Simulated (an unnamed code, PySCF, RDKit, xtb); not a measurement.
# CH2GeO−: a search for the lowest isomer, part 2 of 2

Given the formula CH2GeO− (charge -1, odd number of electrons) and nothing else, which arrangement of the atoms is the most stable in the gas at 200 K, and what are its properties?

xtb, the unnamed code and PySCF; isolated molecules. Earlier steps stand in the parts before.

### 12 The ranking

Energies in kcal/mol from c386a; G adds the thermal terms to the CCSD(T)/def2-SVPD + MP2/def2-TZVPPD - MP2/def2-SVPD energy. The columns left of the relaxed level are at the tight-binding geometries.

| label | SMILES | spin | GFN2-xTB | HF/STO-3G | r2SCAN-D4/def2-SVPD | BLYP-D3(BJ)/def2-SVPD | HF/def2-SVPD | MP2/def2-SVPD | CCSD(T)/def2-SVPD + MP2/def2-TZVPPD - MP2/def2-SVPD | G | share at equilibrium | T1 |
| --- | --- | --- | --- | --- | --- | --- | --- | --- | --- | --- | --- | --- |
| c386a | [O][CH][GeH] ‡ | doublet | 0.0 | 0.0 | 0.0 | 0.0 | 0.0 | 0.0 | 0.0 | 0.0 | 64.1 % | 0.023 |
| c341 | [O][C][GeH2] ‡ | doublet | 7.0 | 5.4 | 7.1 | 3.8 | 2.9 | 3.9 | 2.8 | 0.2 | 35.9 % | 0.022 |
| c581a | [CH2][Ge][O] ‡ | doublet | -6.1 | 15.2 | 10.7 | 7.8 | 19.4 | 8.8 | 5.7 | 6.6 | < 0.1 % | 0.054 |

‡ marks the bonded skeleton alone, with all bonds drawn single: no Lewis structure was assigned that passes a check against the bond lengths.

Lowest found: c386a, `[O][CH][GeH]` ‡, a doublet of point group Cs. Bond lengths: C1–Ge2 2.033 Å, C1–O3 1.252 Å, C1–H4 1.152 Å, Ge2–H5 1.638 Å. Angles: Ge2–C1–O3 131.9°, C1–Ge2–H5 94.6°, Ge2–C1–H4 111.8°, O3–C1–H4 116.3°.

```xyz
5

C     0.0930   -0.4732   -0.0404
Ge   -1.0456   -0.4929    1.6438
O     0.2030    0.3621   -0.9668
H     0.7447   -1.4191   -0.1272
H    -1.7484    0.9561    1.3441
```

‡ marks the bonded skeleton alone, with all bonds drawn single: no Lewis structure was assigned that passes a check against the bond lengths.

### 13 Density, orbitals and dipole (PBE0/def2-TZVPD)

The input, input.yaml:

```yaml
crystal:
  periodic: [false, false, false]
  atoms:
    - {symbol: C, position_ang: [0.093036, -0.473205, -0.040434]}
    - {symbol: Ge, position_ang: [-1.045611, -0.492874, 1.643800]}
    - {symbol: O, position_ang: [0.202996, 0.362140, -0.966839]}
    - {symbol: H, position_ang: [0.744695, -1.419128, -0.127237]}
    - {symbol: H, position_ang: [-1.748418, 0.956123, 1.344116]}
basis:
  gaussian: {orbitals: def2-TZVPD}
total_charge: -1
magnetization: {spin_polarized: true, initial_magnetization: 1}
hamiltonian: {xc: {name: PBE0}}
output: {forces: true, orbitals: {seedname: orbitals}}
```

Started as:

```sh
$ dft run input.yaml --threads 2 --pin off --max-ram 4350MiB --events-out events.jsonl --progress --plain --runs-dir runs
```

Log, cut to the lines that bear on the results:

```text
Warning: RAYON_NUM_THREADS=2 ignored (pool sized by the plan → 2); use --threads N
Functional definition: PBE0
  name "PBE0"
[...]
886 factors; their error is unknown
[...]
mean field -59624.89836434 eV, -2191.1745996817 hartree, gradient 6.1e-5 eV, S^2 0.757181; 2 other end points of the search recorded, 0 dependent functions left out
[...]
reference -59624.89839760 eV, -2191.1746009042 hartree; 25, 24 occupied and 124, 125 virtual orbitals, 886 factors
Total energy: -59624.89839760 eV, -2191.1746009042 hartree
Atom 0 at     0.093036    -0.473205    -0.040434 Å, force     0.151259     0.721975    -0.883145 eV/Å
Atom 1 at    -1.045611    -0.492874     1.643800 Å, force     0.141442     0.263064    -0.448114 eV/Å
Atom 2 at     0.202996     0.362140    -0.966839 Å, force    -0.132291    -1.187007     1.281370 eV/Å
Atom 3 at     0.744695    -1.419128    -0.127237 Å, force    -0.272429     0.443819    -0.007924 eV/Å
Atom 4 at    -1.748418     0.956123     1.344116 Å, force     0.112018    -0.241852     0.057813 eV/Å
Dipole moment:    -0.002253    -0.232756     0.216601 e Å
```

Wall time 9.3 s (2 threads of Arm Neoverse N1, shared host).

### 14 Frequencies after a tight-binding relaxation (GFN2-xTB)

The input, start.xyz:

```xyz
5
c386a
C      0.093036    -0.473205    -0.040434
Ge    -1.045611    -0.492874     1.643800
O      0.202996     0.362140    -0.966839
H      0.744695    -1.419128    -0.127237
H     -1.748418     0.956123     1.344116
```

Started as:

```sh
$ xtb start.xyz --gfn 2 --ohess tight --chrg -1 --uhf 1
```

Log, cut to the lines that bear on the results:

```text
* xtb version 6.7.1
[...]
          :  # basis functions                  20          :
[...]
          :  # electrons                        17          :
[...]
          :  Hamiltonian                  GFN2-xTB          :
[...]
          :  net charge                         -1          :
          :  unpaired electrons                  1          :
[...]
   *** convergence criteria satisfied after 12 iterations ***
[...]
   *** GEOMETRY OPTIMIZATION CONVERGED AFTER 10 ITERATIONS ***
[...]
   *** convergence criteria satisfied after 3 iterations ***
[...]
         ::                     SUMMARY                     ::
         :::::::::::::::::::::::::::::::::::::::::::::::::::::
         :: total energy              -9.277217152552 Eh    ::
         :: gradient norm              0.000036049492 Eh/a0 ::
         :: HOMO-LUMO gap              2.290209594516 eV    ::
         ::.................................................::
         :: SCC energy                -9.322616852947 Eh    ::
         :: -> isotropic ES            0.160684602335 Eh    ::
         :: -> anisotropic ES         -0.000706575030 Eh    ::
         :: -> anisotropic XC          0.000096673998 Eh    ::
         :: -> dispersion             -0.003609264538 Eh    ::
         :: repulsion energy           0.045399700395 Eh    ::
         :: add. restraining           0.000000000000 Eh    ::
         :: total charge              -1.000000000000 e     ::
         :::::::::::::::::::::::::::::::::::::::::::::::::::::
[...]
         9        1.0000           -0.0676483              -1.8408 (HOMO)
        10                          0.0165154               0.4494 (LUMO)
[...]
     #   Z          covCN         q      C6AA      α(0)
     1   6          2.658     0.063    26.571     8.434
     2  32          1.686    -0.029   259.953    33.714
     3   8          0.856    -0.554    25.008     6.705
     4   1          0.910    -0.154     7.893     4.395
     5   1          0.793    -0.326    28.243     8.355
[...]
          | TOTAL ENERGY               -9.277217152552 Eh   |
          | TOTAL ENTHALPY             -9.252687250566 Eh   |
          | TOTAL FREE ENERGY          -9.285016423613 Eh   |
          | GRADIENT NORM               0.000036069639 Eh/α |
[...]
```

### 15 Electronic excitations (TD-B3LYP/def2-SVPD)

The input, run.py:

```python
from pyscf import gto, dft, tdscf

molecule = gto.Mole()
molecule.atom = [
    ('C', (0.093036, -0.473205, -0.040434)),
    ('Ge', (-1.045611, -0.492874, 1.643800)),
    ('O', (0.202996, 0.362140, -0.966839)),
    ('H', (0.744695, -1.419128, -0.127237)),
    ('H', (-1.748418, 0.956123, 1.344116)),
]
molecule.max_memory = 3100
molecule.basis = 'def2-svpd'
molecule.verbose = 3
molecule.spin = 1
molecule.charge = -1
molecule.build()

mf = dft.UKS(molecule, xc='b3lyp')
mf = mf.density_fit(auxbasis='def2-universal-jkfit')
mf.max_cycle = 100
mf.grids.level = 2
mf.kernel()
if not mf.converged:
    mf = mf.newton().run(mf.mo_coeff, mf.mo_occ)

etot = mf.e_tot
print(f'total energy: {etot:.8f} hartree')

td = tdscf.TDA(mf)
td.nstates = 5
td.kernel()
td.analyze()
roots = td.e * 27.211386
osc = td.oscillator_strength()
print('state   eV      nm      f')
for i, (w, f) in enumerate(zip(roots, osc), 1):
    print('%3d %9.4f %8.1f %9.5f' % (i, w, 1239.842 / w, f))
```

Started as:

```sh
$ OMP_NUM_THREADS=2 python run.py
```

Log:

```text
WARN: HOMO -0.173576720748707 >= LUMO -0.173576720748708

converged SCF energy = -2191.23103436242  <S^2> = 0.75462029  2S+1 = 2.004615
total energy: -2191.23103436 hartree
Excitation energies (eV)
[1.43902522 2.62536977 3.07826425 3.16656082 3.32664918]

** Excitation energies and oscillator strengths **
state   eV      nm      f
  1    1.4390    861.6   0.00254
  2    2.6254    472.3   0.00121
  3    3.0783    402.8   0.07469
  4    3.1666    391.5   0.00022
  5    3.3266    372.7   0.04755
```

The roots found:

| excited state | energy (eV) | strength |
| --- | --- | --- |
| 1 | 1.439 | 0.0025 |
| 2 | 2.625 | 0.0012 |
| 3 | 3.078 | 0.0747 |
| 4 | 3.167 | 0.0002 |
| 5 | 3.327 | 0.0476 |

### 16 One electron fewer at the same geometry (PBE0/def2-TZVPD)

The input, input.yaml:

```yaml
crystal:
  periodic: [false, false, false]
  atoms:
    - symbol: C
      position_ang: [0.093036, -0.473205, -0.040434]
    - symbol: Ge
      position_ang: [-1.045611, -0.492874, 1.643800]
    - symbol: O
      position_ang: [0.202996, 0.362140, -0.966839]
    - symbol: H
      position_ang: [0.744695, -1.419128, -0.127237]
    - symbol: H
      position_ang: [-1.748418, 0.956123, 1.344116]
basis:
  gaussian: {orbitals: def2-TZVPD}
hamiltonian: {xc: {name: PBE0}}
```

Started as:

```sh
$ dft run input.yaml --threads 2 --pin off --max-ram 4350MiB --events-out events.jsonl --progress --plain --runs-dir runs
```

Log:

```text
Warning: RAYON_NUM_THREADS=2 ignored (pool sized by the plan → 2); use --threads N
[... 2 set-up lines as earlier in the session ...]
  parameter a = 0.25
  parameter kappa = 0.804
  parameter beta = 0.06672455060314922
  exchange = (1 - a)*pbe_x(kappa = kappa, mu = beta*pi^2/3) + a*exact_x
  correlation = pbe_c(beta = beta)
886 factors; their error is unknown
mean field evaluation 1: about -59618.7190 eV, gradient 4.5e1 eV
mean field evaluation 2: about -59563.3687 eV, gradient 1.4e2 eV
mean field evaluation 4: about -59622.3787 eV, gradient 1.2e1 eV
mean field evaluation 8: about -59622.6818 eV, gradient 2.0e-1 eV
mean field evaluation 16: about -59622.9178 eV, gradient 3.1e-5 eV
mean field -59622.91780388 eV, -2191.1018154273 hartree, gradient 3.1e-5 eV, S^2 0.000000; 0 other end points of the search recorded, 0 dependent functions left out
reference -59622.91783722 eV, -2191.1018166527 hartree; 24, 24 occupied and 125, 125 virtual orbitals, 886 factors
Total energy: -59622.91783722 eV, -2191.1018166527 hartree
```

Wall time 3.6 s (2 threads of Arm Neoverse N1, shared host).

Difference from the parent: 1.98 eV. Only this spin of the product was run; a higher spin can lie lower.

### 17 The quartet at the same geometry (PBE0/def2-TZVPD)

Edit input.yaml of step 16 so:

```diff
@@ -15,2 +15,4 @@
   gaussian: {orbitals: def2-TZVPD}
-hamiltonian: {xc: {name: PBE0}}
+total_charge: -1
+magnetization: {spin_polarized: true, initial_magnetization: 3}
+hamiltonian: {xc: pbe0}
```

Started as:

```sh
$ dft run input.yaml --threads 2 --pin off --max-ram 4350MiB --events-out events.jsonl --progress --plain --runs-dir runs
```

Log, cut to the lines that bear on the results:

```text
Warning: RAYON_NUM_THREADS=2 ignored (pool sized by the plan → 2); use --threads N
[... 7 set-up lines as earlier in the session ...]
886 factors; their error is unknown
mean field evaluation 1: about -59620.1349 eV, gradient 2.1e1 eV
mean field evaluation 2: about -59615.9023 eV, gradient 4.1e1 eV
mean field evaluation 4: about -59621.9894 eV, gradient 3.4e0 eV
mean field evaluation 8: about -59622.0328 eV, gradient 1.0e-1 eV
mean field evaluation 16: about -59622.2738 eV, gradient 7.9e-4 eV
mean field -59622.27381077 eV, -2191.0781491169 hartree, gradient 5.6e-5 eV, S^2 3.764246; 0 other end points of the search recorded, 0 dependent functions left out
reference -59622.27384510 eV, -2191.0781503789 hartree; 26, 23 occupied and 123, 126 virtual orbitals, 886 factors
Total energy: -59622.27384510 eV, -2191.0781503789 hartree
```

Run time: 7.5 s. Hardware: 2 threads of Arm Neoverse N1, shared host.

It lies 2.62 eV above the doublet.

### 18 Stability of the SCF solution (PBE0/def2-SVP)

The input, input.xyz:

```xyz
5

C      0.093036    -0.473205    -0.040434
Ge    -1.045611    -0.492874     1.643800
O      0.202996     0.362140    -0.966839
H      0.744695    -1.419128    -0.127237
H     -1.748418     0.956123     1.344116
```

The input, input.py:

```python
from pyscf import gto, dft

molecule = gto.Mole()
molecule.atom = 'input.xyz'
molecule.basis = 'def2-svp'
molecule.charge = -1
molecule.max_memory = 3100
molecule.spin = 1
molecule.verbose = 3
molecule.build()

mf = dft.UKS(molecule)
mf.xc = 'pbe0'
mf = mf.density_fit(auxbasis='def2-universal-jkfit')
mf.max_cycle = 100
mf.grids.level = 3
mf.kernel()
if not mf.converged:
    mf = mf.newton().run(mf.mo_coeff, mf.mo_occ)

e_final = mf.e_tot
print('E = %.10f Eh' % e_final)
mo_i, mo_e, stable_i, stable_e = mf.stability(internal=True, external=True, return_status=True)
print('stable: internal', stable_i, 'external', stable_e)
```

Started as:

```sh
$ OMP_NUM_THREADS=2 python input.py
```

Log:

```text
WARN: HOMO -0.171790478873124 >= LUMO -0.171790478873123

converged SCF energy = -2190.77087076386  <S^2> = 0.75706361  2S+1 = 2.0070512
E = -2190.7708707639 Eh
<class 'pyscf.df.df_jk.DFUKS'> wavefunction is stable in the internal stability analysis
<class 'pyscf.df.df_jk.DFUKS'> wavefunction is stable in the real -> complex stability analysis
<class 'pyscf.df.df_jk.DFUKS'> wavefunction has an UHF/UKS -> GHF/GKS instability
stable: internal True external False
```

The stability test raises a flag; for an open shell a flag towards a general spinor solution can be the free rotation of the spin.

### 19 Results

What follows sums up all 2 parts.

| quantity | value |
| --- | --- |
| lowest structure found | [O][CH][GeH] ‡, doublet, Cs |
| next finalist | [O][C][GeH2] ‡, doublet, 0.2 kcal/mol higher in G |
| share at equilibrium, among the finalists | 64.1 % |
| funnel | 14 starts, 10 minima at GFN2-xTB, 5 screening runs, 3 relaxed, 3 ranked |
| harmonic wavenumbers, lowest and highest (BLYP-D3(BJ)/def2-SVPD) | 230 and 2473 cm⁻¹ |
| rotational constants, same geometry | 1.914, 0.1181, 0.1113 cm⁻¹ |
| HOMO energy (highest over α and β) (PBE0/def2-TZVPD) | -0.03 eV |
| LUMO energy (lowest over α and β) (PBE0/def2-TZVPD) | 2.69 eV |
| lowest excitation (TD-B3LYP/def2-SVPD) | 1.44 eV (f = 0.003) |
| strongest of the states computed, same level | 3.08 eV (f = 0.075) |
| vertical detachment energy | 1.98 eV |
| vertical quartet less doublet | +2.62 eV |

**Reading.** `[O][CH][GeH]` ‡ comes out lowest. Its margin of 0.2 kcal/mol is inside the likely error of CCSD(T)/def2-SVPD + MP2/def2-TZVPPD - MP2/def2-SVPD with harmonic terms (about 1.5 kcal/mol), so the order of the first two is not settled. HF/STO-3G, r2SCAN-D4/def2-SVPD, BLYP-D3(BJ)/def2-SVPD, HF/def2-SVPD and MP2/def2-SVPD already put its bonding pattern lowest among the structures in one piece; GFN2-xTB favours the doublet [CH2][Ge][O] ‡. A large T1 diagnostic among the finalists warns that one reference determinant may not suffice. It concerns: the finalist [CH2][Ge][O] ‡ (doublet). In an anion, excitations above the detachment energy lie in the continuum and hang on the basis, so they needn't be bound states. The stability test raises a flag; for an open shell a flag towards a general spinor solution can be the free rotation of the spin. Lowest found is not proven lowest: the search is finite, and each finalist counts with one conformer.

‡ marks the bonded skeleton alone, with all bonds drawn single: no Lewis structure was assigned that passes a check against the bond lengths.
